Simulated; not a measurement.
# NClO (SMILES O=NCl) at HF/cc-pVTZ

What is the electronic atomisation energy of NClO at HF/cc-pVTZ? 

The results are computed with an electronic-structure code.

49 further runs of the same task are left out: 1 that didn't finish, 48 set aside as unsound or not needed.

## Step 1: The structure to begin with

NClO has 3 atoms, charge 0, and is taken as a singlet. As SMILES, `O=NCl`. The shape is that of a PBE0-D4/def2-TZVP optimisation.

Bond lengths: O1–N2 1.127 Å, N2–Cl3 1.944 Å. Angles: O1–N2–Cl3 113.9°.

## Step 2: A single-point energy at HF/cc-pVTZ

File input.yaml:

```yaml
crystal:
  periodic: [false, false, false]
  atoms:
    - {symbol: O, position_ang: [1.000080, -0.338330, 0.513880]}
    - {symbol: "N", position_ang: [0.052050, -0.599550, -0.035840]}
    - {symbol: Cl, position_ang: [-1.052130, 0.937900, -0.478040]}
basis:
  gaussian: {orbitals: cc-pVTZ}
hamiltonian: {xc: hf}
accuracy: high
output: {orbitals: {seedname: orbitals}}
```

Launch:

```
$ dft run input.yaml --threads 1 --pin off --max-ram 3480MiB --events-out events.jsonl --progress --plain --runs-dir runs
```

The log of the run:

```text
Warning: RAYON_NUM_THREADS=1 ignored (pool sized by the plan → 1); use --threads N
Functional definition: HF
  name "HF"
  exchange = exact_x
  correlation = 0
1489 factors; integrals over basis functions are off by at most 3.4e-9 eV
mean field evaluation 1: about -16019.0051 eV, gradient 3.1e1 eV
mean field evaluation 2: about -16019.0153 eV, gradient 3.1e1 eV
mean field evaluation 4: about -16021.1497 eV, gradient 3.4e0 eV
mean field evaluation 8: about -16021.2308 eV, gradient 4.2e-1 eV
mean field evaluation 16: about -16021.2330 eV, gradient 1.6e-8 eV
mean field -16021.23299633 eV, -588.7694530335 hartree, gradient 2.3e-8 eV, S^2 0.000000; 0 other end points of the search recorded, 0 dependent functions left out
reference -16021.23299633 eV, -588.7694530335 hartree; 16, 16 occupied and 78, 78 virtual orbitals, 1489 factors
Total energy: -16021.23299633 eV, -588.7694530335 hartree
```

Wall time 1.6 s (1 thread of Arm Neoverse V2, shared host); peak memory 0.19 GiB.

## Step 3: The Cl atom at the same level

File job.yaml:

```yaml
crystal:
  periodic: [false, false, false]
  atoms:
    - {symbol: Cl, position_ang: [0.000000, 0.000000, 0.000000]}
basis:
  gaussian:
    orbitals: cc-pVTZ
magnetization:
  spin_polarized: true
  initial_magnetization: 1
accuracy: high
hamiltonian:
  xc: hf
```

Run the same way, it converges to -459.48543 Eh (log not shown).

## Step 4: The N atom, same level

File molecule.yaml:

```yaml
crystal:
  periodic: [false, false, false]
  atoms:
    - {symbol: "N", position_ang: [0.000000, 0.000000, 0.000000]}
basis:
  gaussian:
    orbitals: cc-pVTZ
magnetization:
  spin_polarized: true
  initial_magnetization: 3
hamiltonian:
  xc: hf
accuracy: high
```

Run the same way, it converges to -54.40069 Eh (log not shown).

## Step 5: The O atom

File in.yaml:

```yaml
crystal:
  periodic: [false, false, false]
  atoms:
    - symbol: O
      position_ang: [0.000000, 0.000000, 0.000000]
basis:
  gaussian:
    orbitals: cc-pVTZ
magnetization:
  spin_polarized: true
  initial_magnetization: 2
hamiltonian:
  xc: hf
accuracy: high
```

Run the same way, it converges to -74.81176 Eh (log not shown).

## Step 6: Summary of results

At HF/cc-pVTZ:

| quantity | value |
| --- | --- |
| molecule: total energy | -588.76945 Eh |
| molecule: HOMO energy | -11.65 eV |
| molecule: LUMO energy | 1.28 eV |
| molecule: HOMO–LUMO gap | 12.93 eV |
| Cl atom: total energy | -459.48543 Eh |
| Cl atom: ⟨S²⟩ | 0.759 |
| N atom: total energy | -54.40069 Eh |
| N atom: ⟨S²⟩ | 3.756 |
| O atom: total energy | -74.81176 Eh |
| O atom: ⟨S²⟩ | 2.007 |
| electronic atomisation energy | 1.948 eV |

What this shows: Taking the molecule apart into free atoms costs 1.95 eV (188 kJ/mol), before zero-point energy and without spin-orbit coupling. Hartree–Fock lacks the correlation of the bonding pairs, which as a rule makes this value much too low; in minimal bases other errors can mask that.
